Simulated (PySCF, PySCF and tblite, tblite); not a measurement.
# C6H9O+: a scan of pyramidal angle, part 2 of 4

PySCF and tblite. Atoms count from 0. Earlier steps stand in the parts before.

## (8) Shieldings, coordinate held at -26.8: B3LYP/pcSseg-1

Job settings and geometry (Å):

```
{"job": {"kind": "nmr", "xc": "B3LYP", "basis": "pcSseg-1", "every": 1, "pop": false}, "charge": 1, "multiplicity": 1}
C      3.208184     0.262175    -0.438829
C      2.124450    -0.243313    -0.470345
C      0.797824    -0.818886    -0.491137
C      0.038207    -0.702468     0.849578
O     -0.714098     0.411371     0.293888
C     -2.046913     0.785200     0.681556
C     -0.287581     0.119281    -1.065722
H      4.170353     0.683475    -0.422422
H      0.827603    -1.818330    -0.924918
H     -0.595133    -1.561563     1.082327
H      0.612793    -0.391352     1.723469
H     -2.002148     1.792548     1.097703
H     -2.707450     0.772309    -0.185464
H     -2.426434     0.092068     1.432319
H      0.052045     1.023551    -1.573316
H     -1.059463    -0.390322    -1.647139
```

Log:

```text
coarse grid: 13184 points
cycle   1  E = -308.7241990949  dE =  1.268e+00  |g| = 4.480e-01  |ddm| = 3.596e+00
cycle   2  E = -308.7008617059  dE =  2.334e-02  |g| = 5.268e-01  |ddm| = 1.087e+00
cycle   3  E = -308.7650034069  dE = -6.414e-02  |g| = 1.870e-01  |ddm| = 5.786e-01
cycle   4  E = -308.7727456666  dE = -7.742e-03  |g| = 6.337e-02  |ddm| = 1.599e-01
cycle   5  E = -308.7736830716  dE = -9.374e-04  |g| = 1.289e-02  |ddm| = 4.732e-02
cycle   6  E = -308.7737138725  dE = -3.080e-05  |g| = 5.176e-03  |ddm| = 1.168e-02
cycle   7  E = -308.7737183848  dE = -4.512e-06  |g| = 1.333e-03  |ddm| = 3.557e-03
final grid: 126808 points
cycle   8  E = -308.8440712035  dE = -3.406e-05  |g| = 9.213e-03  |ddm| = 3.366e-02
cycle   9  E = -308.8440549981  dE =  1.621e-05  |g| = 1.362e-02  |ddm| = 1.202e-02
cycle  10  E = -308.8440868351  dE = -3.184e-05  |g| = 1.627e-03  |ddm| = 6.811e-03
cycle  11  E = -308.8440873957  dE = -5.606e-07  |g| = 3.644e-04  |ddm| = 1.289e-03
cycle  12  E = -308.8440874166  dE = -2.092e-08  |g| = 2.187e-04  |ddm| = 3.742e-04
cycle  13  E = -308.8440874282  dE = -1.160e-08  |g| = 2.917e-05  |ddm| = 1.585e-04
cycle  14  E = -308.8440874284  dE = -1.949e-10  |g| = 8.033e-06  |ddm| = 3.659e-05
converged SCF energy = -308.8440874284

GIAO shielding tensors (ppm)
atom      isotropic    diamagn.    paramagn.     s11        s22        s33       span
  0 C       93.384     256.632    -163.248     20.212     20.384    239.556    219.344
  1 C      104.338     257.744    -153.405      7.178     10.906    294.931    287.752
  2 C      153.742     254.037    -100.296    145.916    150.030    165.279     19.363
  3 C       77.257     249.236    -171.980     27.188     57.046    147.537    120.349
  4 O      316.944     403.211     -86.267    222.589    343.252    384.990    162.402
  5 C      107.685     243.727    -136.042     64.258     70.468    188.329    124.071
  6 C       77.193     249.234    -172.040     27.236     56.874    147.470    120.234
  7 H       29.177      33.105      -3.928     24.376     24.531     38.624     14.248
  8 H       27.779      27.643       0.136     21.600     28.399     33.338     11.738
  9 H       25.922      30.473      -4.551     22.686     25.863     29.218      6.533
 10 H       26.038      29.436      -3.399     22.227     25.698     30.188      7.961
 11 H       26.916      27.075      -0.159     22.961     24.298     33.489     10.527
 12 H       27.522      27.537      -0.014     24.414     24.679     33.474      9.060
 13 H       27.524      27.541      -0.018     24.415     24.671     33.485      9.069
 14 H       26.035      29.422      -3.388     22.223     25.698     30.183      7.960
 15 H       25.921      30.456      -4.535     22.687     25.860     29.215      6.528
```

Run time: 29 s. Hardware: 1 thread of Arm Neoverse N1, shared host; peak memory 0.81 GiB.

Key values: HOMO -11.78 eV, LUMO -4.98 eV.

## (9) Shieldings, coordinate held at 27.3: B3LYP/pcSseg-1

Job settings and geometry (Å):

```
{"job": {"kind": "nmr", "xc": "B3LYP", "basis": "pcSseg-1", "every": 1, "pop": false}, "charge": 1, "multiplicity": 1}
C      3.184201     0.296803    -0.411585
C      2.108206    -0.225035    -0.450408
C      0.794112    -0.824432    -0.487888
C     -0.008617    -0.774752     0.832929
O     -1.117544    -0.166075     0.114146
C     -2.025804     0.785536     0.675293
C     -0.328659     0.052950    -1.088537
H      4.140596     0.731179    -0.387613
H      0.846426    -1.821526    -0.926756
H     -0.309000    -1.721883     1.281687
H      0.425620    -0.109810     1.583386
H     -1.521916     1.707001     0.980143
H     -2.778744     1.003416    -0.081993
H     -2.499938     0.315745     1.536938
H     -0.040389     1.098473    -1.220309
H     -0.850279    -0.319259    -1.970683
```

Log:

```text
coarse grid: 13184 points
cycle   1  E = -308.7301437327  dE =  1.265e+00  |g| = 4.412e-01  |ddm| = 3.585e+00
cycle   2  E = -308.7068528066  dE =  2.329e-02  |g| = 5.195e-01  |ddm| = 1.079e+00
cycle   3  E = -308.7694253737  dE = -6.257e-02  |g| = 1.871e-01  |ddm| = 5.804e-01
cycle   4  E = -308.7772428331  dE = -7.817e-03  |g| = 6.320e-02  |ddm| = 1.601e-01
cycle   5  E = -308.7781825032  dE = -9.397e-04  |g| = 1.143e-02  |ddm| = 4.755e-02
cycle   6  E = -308.7782090379  dE = -2.653e-05  |g| = 3.994e-03  |ddm| = 1.278e-02
cycle   7  E = -308.7782120300  dE = -2.992e-06  |g| = 1.155e-03  |ddm| = 3.571e-03
final grid: 126808 points
cycle   8  E = -308.8480409618  dE = -3.491e-05  |g| = 8.993e-03  |ddm| = 3.575e-02
cycle   9  E = -308.8480256447  dE =  1.532e-05  |g| = 1.323e-02  |ddm| = 1.327e-02
cycle  10  E = -308.8480560128  dE = -3.037e-05  |g| = 1.677e-03  |ddm| = 7.872e-03
cycle  11  E = -308.8480565979  dE = -5.852e-07  |g| = 4.016e-04  |ddm| = 1.367e-03
cycle  12  E = -308.8480566279  dE = -2.992e-08  |g| = 1.997e-04  |ddm| = 3.834e-04
cycle  13  E = -308.8480566375  dE = -9.593e-09  |g| = 3.219e-05  |ddm| = 1.496e-04
cycle  14  E = -308.8480566377  dE = -2.452e-10  |g| = 8.550e-06  |ddm| = 3.967e-05
converged SCF energy = -308.8480566377

GIAO shielding tensors (ppm)
atom      isotropic    diamagn.    paramagn.     s11        s22        s33       span
  0 C       91.460     256.269    -164.808     16.001     22.893    235.487    219.486
  1 C      105.848     257.940    -152.092      7.161     14.547    295.835    288.674
  2 C      155.564     254.851     -99.287    139.386    160.194    167.113     27.727
  3 C       79.634     250.517    -170.883     31.125     56.346    151.431    120.306
  4 O      315.677     402.345     -86.667    229.605    339.006    378.422    148.817
  5 C      110.211     244.766    -134.555     71.938     75.418    183.277    111.339
  6 C       79.565     250.548    -170.983     31.194     56.202    151.298    120.105
  7 H       29.138      33.027      -3.889     24.367     24.568     38.479     14.111
  8 H       27.442      27.720      -0.278     22.188     27.545     32.593     10.405
  9 H       25.824      29.406      -3.581     22.856     24.894     29.723      6.866
 10 H       26.211      30.743      -4.532     22.127     27.059     29.446      7.318
 11 H       27.481      28.783      -1.302     24.204     25.431     32.808      8.604
 12 H       27.425      26.975       0.451     23.730     24.635     33.911     10.181
 13 H       27.430      26.987       0.443     23.746     24.636     33.908     10.162
 14 H       26.217      30.765      -4.548     22.132     27.074     29.445      7.313
 15 H       25.820      29.402      -3.582     22.864     24.890     29.707      6.843
```

Run time: 29 s. Hardware: 1 thread of Arm Neoverse N1, shared host; peak memory 0.82 GiB.

This run: HOMO -11.84 eV, LUMO -4.96 eV.

## (10) Shieldings, coordinate held at -35.6: B3LYP/pcSseg-1

Job settings and geometry (Å):

```
{"job": {"kind": "nmr", "xc": "B3LYP", "basis": "pcSseg-1", "every": 1, "pop": false}, "charge": 1, "multiplicity": 1}
C      3.263955     0.143264    -0.494244
C      2.143566    -0.276020    -0.484782
C      0.782078    -0.764691    -0.468486
C      0.053090    -0.600673     0.877869
O     -0.678258     0.559009     0.353609
C     -2.085736     0.685065     0.648512
C     -0.262785     0.225905    -1.014893
H      4.255180     0.490996    -0.511007
H      0.742881    -1.766043    -0.898120
H     -0.611844    -1.427350     1.130995
H      0.659276    -0.311542     1.738388
H     -2.246594     1.684273     1.056713
H     -2.685267     0.564149    -0.253036
H     -2.388683    -0.055471     1.387661
H      0.116727     1.112633    -1.526127
H     -1.065347    -0.239450    -1.588780
```

Log:

```text
coarse grid: 13184 points
cycle   1  E = -308.7208944292  dE =  1.258e+00  |g| = 4.571e-01  |ddm| = 3.609e+00
cycle   2  E = -308.6963079342  dE =  2.459e-02  |g| = 5.378e-01  |ddm| = 1.121e+00
cycle   3  E = -308.7632035268  dE = -6.690e-02  |g| = 1.909e-01  |ddm| = 6.030e-01
cycle   4  E = -308.7712621276  dE = -8.059e-03  |g| = 6.488e-02  |ddm| = 1.631e-01
cycle   5  E = -308.7722451734  dE = -9.830e-04  |g| = 1.298e-02  |ddm| = 4.862e-02
cycle   6  E = -308.7722764161  dE = -3.124e-05  |g| = 5.506e-03  |ddm| = 1.189e-02
cycle   7  E = -308.7722815257  dE = -5.110e-06  |g| = 1.463e-03  |ddm| = 3.782e-03
final grid: 126808 points
cycle   8  E = -308.8422891618  dE = -3.331e-05  |g| = 9.759e-03  |ddm| = 3.486e-02
cycle   9  E = -308.8422674945  dE =  2.167e-05  |g| = 1.511e-02  |ddm| = 1.283e-02
cycle  10  E = -308.8423065042  dE = -3.901e-05  |g| = 1.639e-03  |ddm| = 7.548e-03
cycle  11  E = -308.8423070818  dE = -5.776e-07  |g| = 3.428e-04  |ddm| = 1.319e-03
cycle  12  E = -308.8423070973  dE = -1.551e-08  |g| = 2.311e-04  |ddm| = 3.672e-04
cycle  13  E = -308.8423071103  dE = -1.301e-08  |g| = 3.114e-05  |ddm| = 1.670e-04
cycle  14  E = -308.8423071105  dE = -2.182e-10  |g| = 8.785e-06  |ddm| = 3.888e-05
converged SCF energy = -308.8423071105

GIAO shielding tensors (ppm)
atom      isotropic    diamagn.    paramagn.     s11        s22        s33       span
  0 C       92.892     256.646    -163.754     19.215     20.286    239.174    219.958
  1 C      104.845     257.301    -152.456      8.140     11.433    294.961    286.821
  2 C      155.231     252.811     -97.579    146.766    152.464    166.464     19.698
  3 C       73.218     249.948    -176.731     21.120     49.109    149.424    128.304
  4 O      311.933     401.339     -89.406    239.547    331.231    365.020    125.473
  5 C      102.085     243.899    -141.814     55.714     62.631    187.910    132.197
  6 C       72.790     249.852    -177.062     21.445     47.757    149.168    127.723
  7 H       29.165      33.116      -3.950     24.389     24.508     38.598     14.209
  8 H       27.733      27.672       0.061     21.461     28.573     33.166     11.705
  9 H       25.951      30.972      -5.022     22.435     26.271     29.146      6.711
 10 H       25.765      29.191      -3.426     21.817     25.705     29.774      7.957
 11 H       26.806      26.620       0.186     23.050     23.977     33.390     10.340
 12 H       27.427      27.857      -0.430     24.523     24.608     33.150      8.627
 13 H       27.430      27.799      -0.369     24.479     24.566     33.246      8.767
 14 H       25.749      29.147      -3.398     21.798     25.713     29.736      7.939
 15 H       25.957      30.920      -4.963     22.457     26.256     29.159      6.703
```

It took 29 s on 1 thread of Arm Neoverse N1, shared host; peak memory 0.82 GiB.

In short: HOMO -11.79 eV, LUMO -5.00 eV.

## (11) Shieldings, coordinate held at -14.1: B3LYP/pcSseg-1

Job settings and geometry (Å):

```
{"job": {"kind": "nmr", "xc": "B3LYP", "basis": "pcSseg-1", "every": 1, "pop": false}, "charge": 1, "multiplicity": 1}
C      3.211217     0.267315    -0.433352
C      2.127059    -0.237392    -0.466791
C      0.804443    -0.821061    -0.492986
C      0.037302    -0.733572     0.848333
O     -0.818577     0.269227     0.251348
C     -2.073274     0.804847     0.694038
C     -0.290752     0.097984    -1.085337
H      4.173421     0.688706    -0.415144
H      0.843306    -1.819526    -0.929250
H     -0.505600    -1.639409     1.130302
H      0.591070    -0.332170     1.699553
H     -1.909878     1.810662     1.085847
H     -2.767275     0.839628    -0.146637
H     -2.484222     0.162069     1.473493
H      0.046227     1.046872    -1.507619
H     -0.996001    -0.397062    -1.757787
```

Log:

```text
coarse grid: 13184 points
cycle   1  E = -308.7255642852  dE =  1.270e+00  |g| = 4.402e-01  |ddm| = 3.589e+00
cycle   2  E = -308.7018491939  dE =  2.372e-02  |g| = 5.236e-01  |ddm| = 1.071e+00
cycle   3  E = -308.7650601944  dE = -6.321e-02  |g| = 1.827e-01  |ddm| = 5.656e-01
cycle   4  E = -308.7724510658  dE = -7.391e-03  |g| = 6.238e-02  |ddm| = 1.574e-01
cycle   5  E = -308.7733577729  dE = -9.067e-04  |g| = 1.283e-02  |ddm| = 4.597e-02
cycle   6  E = -308.7733888795  dE = -3.111e-05  |g| = 4.758e-03  |ddm| = 1.217e-02
cycle   7  E = -308.7733927008  dE = -3.821e-06  |g| = 1.262e-03  |ddm| = 3.468e-03
final grid: 126808 points
cycle   8  E = -308.8434428901  dE = -3.394e-05  |g| = 8.621e-03  |ddm| = 3.225e-02
cycle   9  E = -308.8434309191  dE =  1.197e-05  |g| = 1.222e-02  |ddm| = 1.141e-02
cycle  10  E = -308.8434566860  dE = -2.577e-05  |g| = 1.600e-03  |ddm| = 6.416e-03
cycle  11  E = -308.8434572201  dE = -5.341e-07  |g| = 3.663e-04  |ddm| = 1.255e-03
cycle  12  E = -308.8434572432  dE = -2.308e-08  |g| = 2.010e-04  |ddm| = 3.636e-04
cycle  13  E = -308.8434572529  dE = -9.789e-09  |g| = 2.699e-05  |ddm| = 1.464e-04
cycle  14  E = -308.8434572531  dE = -1.712e-10  |g| = 7.382e-06  |ddm| = 3.433e-05
converged SCF energy = -308.8434572531

GIAO shielding tensors (ppm)
atom      isotropic    diamagn.    paramagn.     s11        s22        s33       span
  0 C       92.715     256.499    -163.784     19.603     20.900    237.642    218.039
  1 C      104.598     257.241    -152.642      8.662      9.711    295.422    286.760
  2 C      153.957     254.695    -100.737    146.144    149.869    165.858     19.714
  3 C       78.719     248.514    -169.795     28.181     59.938    148.039    119.858
  4 O      329.252     404.952     -75.700    216.738    356.502    414.515    197.777
  5 C      110.636     243.347    -132.711     69.335     74.952    187.620    118.285
  6 C       78.747     248.516    -169.769     28.346     59.846    148.049    119.703
  7 H       29.144      33.018      -3.875     24.369     24.543     38.519     14.150
  8 H       27.643      27.786      -0.144     21.725     28.157     33.046     11.321
  9 H       25.803      29.954      -4.151     22.667     25.456     29.287      6.620
 10 H       26.047      29.624      -3.577     22.230     25.901     30.009      7.780
 11 H       27.017      27.376      -0.359     23.025     24.603     33.423     10.399
 12 H       27.511      27.241       0.271     24.205     24.716     33.613      9.409
 13 H       27.510      27.243       0.268     24.213     24.700     33.618      9.405
 14 H       26.050      29.615      -3.565     22.235     25.905     30.009      7.774
 15 H       25.810      29.950      -4.141     22.677     25.461     29.291      6.614
```

Run time: 29 s. Hardware: 1 thread of Arm Neoverse N1, shared host; peak memory 0.84 GiB.

This run: HOMO -11.78 eV, LUMO -4.98 eV.

## (12) Shieldings, coordinate held at 14.6: B3LYP/pcSseg-1

Job settings and geometry (Å):

```
{"job": {"kind": "nmr", "xc": "B3LYP", "basis": "pcSseg-1", "every": 1, "pop": false}, "charge": 1, "multiplicity": 1}
C      3.187007     0.292948    -0.413635
C      2.115969    -0.238499    -0.460521
C      0.799070    -0.834097    -0.495515
C      0.017766    -0.768148     0.839745
O     -1.018012    -0.018999     0.160191
C     -2.056836     0.806982     0.690377
C     -0.306533     0.067467    -1.097626
H      4.140971     0.732726    -0.386192
H      0.843742    -1.831962    -0.933078
H     -0.373298    -1.707259     1.235739
H      0.519498    -0.195654     1.624454
H     -1.676079     1.773113     1.034937
H     -2.792789     0.956167    -0.099686
H     -2.512092     0.267878     1.521111
H      0.024149     1.081731    -1.337188
H     -0.900342    -0.348907    -1.913491
```

Log:

```text
coarse grid: 13184 points
cycle   1  E = -308.7284105955  dE =  1.270e+00  |g| = 4.361e-01  |ddm| = 3.578e+00
cycle   2  E = -308.7051024542  dE =  2.331e-02  |g| = 5.178e-01  |ddm| = 1.064e+00
cycle   3  E = -308.7670109947  dE = -6.191e-02  |g| = 1.830e-01  |ddm| = 5.639e-01
cycle   4  E = -308.7744708904  dE = -7.460e-03  |g| = 6.216e-02  |ddm| = 1.581e-01
cycle   5  E = -308.7753761397  dE = -9.052e-04  |g| = 1.188e-02  |ddm| = 4.636e-02
cycle   6  E = -308.7754037550  dE = -2.762e-05  |g| = 4.318e-03  |ddm| = 1.301e-02
cycle   7  E = -308.7754070153  dE = -3.260e-06  |g| = 1.221e-03  |ddm| = 3.557e-03
final grid: 126808 points
cycle   8  E = -308.8451722039  dE = -3.504e-05  |g| = 8.976e-03  |ddm| = 3.336e-02
cycle   9  E = -308.8451581620  dE =  1.404e-05  |g| = 1.297e-02  |ddm| = 1.262e-02
cycle  10  E = -308.8451869402  dE = -2.878e-05  |g| = 1.597e-03  |ddm| = 7.487e-03
cycle  11  E = -308.8451874734  dE = -5.332e-07  |g| = 3.774e-04  |ddm| = 1.300e-03
cycle  12  E = -308.8451874986  dE = -2.518e-08  |g| = 1.999e-04  |ddm| = 3.690e-04
cycle  13  E = -308.8451875083  dE = -9.719e-09  |g| = 2.871e-05  |ddm| = 1.467e-04
cycle  14  E = -308.8451875085  dE = -1.945e-10  |g| = 7.690e-06  |ddm| = 3.561e-05
converged SCF energy = -308.8451875085

GIAO shielding tensors (ppm)
atom      isotropic    diamagn.    paramagn.     s11        s22        s33       span
  0 C       91.728     256.191    -164.463     17.838     22.445    234.901    217.062
  1 C      104.801     258.053    -153.252      7.180     11.472    295.750    288.569
  2 C      154.866     255.612    -100.747    141.857    156.119    166.621     24.764
  3 C       79.595     249.172    -169.577     30.624     59.182    148.978    118.353
  4 O      328.208     403.909     -75.702    220.418    354.008    410.197    189.779
  5 C      112.212     243.895    -131.684     75.188     76.406    185.040    109.852
  6 C       79.592     249.173    -169.582     30.749     59.139    148.888    118.139
  7 H       29.110      32.914      -3.804     24.369     24.563     38.397     14.028
  8 H       27.499      27.752      -0.253     22.055     27.678     32.763     10.708
  9 H       25.787      29.489      -3.702     22.788     24.930     29.642      6.854
 10 H       26.075      30.290      -4.215     22.107     26.669     29.450      7.343
 11 H       27.294      28.190      -0.896     23.702     25.145     33.033      9.332
 12 H       27.483      27.014       0.468     23.816     24.741     33.891     10.075
 13 H       27.489      27.030       0.459     23.834     24.741     33.893     10.059
 14 H       26.075      30.284      -4.208     22.109     26.673     29.445      7.336
 15 H       25.786      29.481      -3.694     22.792     24.931     29.636      6.844
```

Wall time 29 s (1 thread of Arm Neoverse N1, shared host); peak memory 0.81 GiB.

Key values: HOMO -11.82 eV, LUMO -4.96 eV.

(Continued in part 3 of 4.)
